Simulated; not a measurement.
# NaZr: what a guessed cell relaxes into

Aim: relax a guessed structure of NaZr and see where it ends.

Program: an electronic-structure code. Level of theory: DFT PBE, scalar-relativistic, plane waves, PAW. These are calculated values, not measurements.

## Step 1: The system as given

It takes space group Pm-3m (No. 221, cubic). Conventional cell: a = 3.554 Å, b = 3.554 Å, c = 3.554 Å, α = 90.00°, β = 90.00°, γ = 90.00°. Na (site symmetry m-3m) has 8 Zr at 3.08 Å as nearest neighbours. Zr (site symmetry m-3m) has 8 Na at 3.08 Å as nearest neighbours.

As a file:

```
Na Zr
1.0
     3.55444    0.00000    0.00000
     0.00000    3.55444    0.00000
     0.00000    0.00000    3.55444
Na Zr
1 1
Direct
  0.50000 0.50000 0.50000
  0.00000 0.00000 0.00000
```

Recipe of the guess: random cell by space group and Wyckoff sites (Pm-3m, No. 221). Its size is a rough estimate.

## Step 2: Probe: one point on a coarse mesh

File input.yaml:

```yaml
crystal:
  lattice:
    - [3.55443888, 0.0, 0.0]
    - [0.0, 3.55443888, 0.0]
    - [0.0, 0.0, 3.55443888]
  atoms:
    - { symbol: Na, position: [0.5, 0.5, 0.5] }
    - { symbol: Zr, position: [0.0, 0.0, 0.0] }
basis:
  ecutwfc: 420
kpoints:
  mp_grid: { grid: [6, 6, 6] }
hamiltonian:
  xc: pbe
scf:
  occupations: { method: gaussian, width: 0.1 }
  lower_state_search: "off"
output:
  forces: true
  stress: true
  eigenvalues: true
```

On the command line:

```bash
> dft run input.yaml --threads 1 --pin off --max-ram 2048MiB --backend cpu --events-out ev --progress --plain --runs-dir out
```

Further runs follow: rough relaxation on the coarse mesh; spin check on a coarse mesh; full relaxation.

Q: Predict the outcome of this session. Wanted: conventional cell; volume; energy over the elements; gap on the mesh.

As calculated:

| quantity | value |
| --- | --- |
| symmetry at the end (tolerance 0.05 Å) | space group Pm-3m (No. 221) |
| conventional cell | a = 3.654 Å, b = 3.654 Å, c = 3.654 Å, α = 90.00°, β = 90.00°, γ = 90.00° |
| volume | 24.39 Å³/atom |
| energy over the elements | +0.94 eV/atom |
| gap on the mesh | none (metal) |

The space group Pm-3m (No. 221) is kept, and the volume per atom grows by 8.6 %. With a positive formation energy it can't be a ground state. Symmetry constrained the relaxation, so the end can be a saddle point. Only one magnetic start was tried.

Wall time of the runs with 2 atoms in the input, where recorded: PBE single point (2 runs), 0.76 to 4.5 s each; PBE cell relaxation (2 runs), 2.6 to 19 s each. They ran on one thread of Arm Neoverse V2. The times give a sense of scale, and aren't a controlled comparison. The hosts were shared, so the times are rough. The program was a development build.
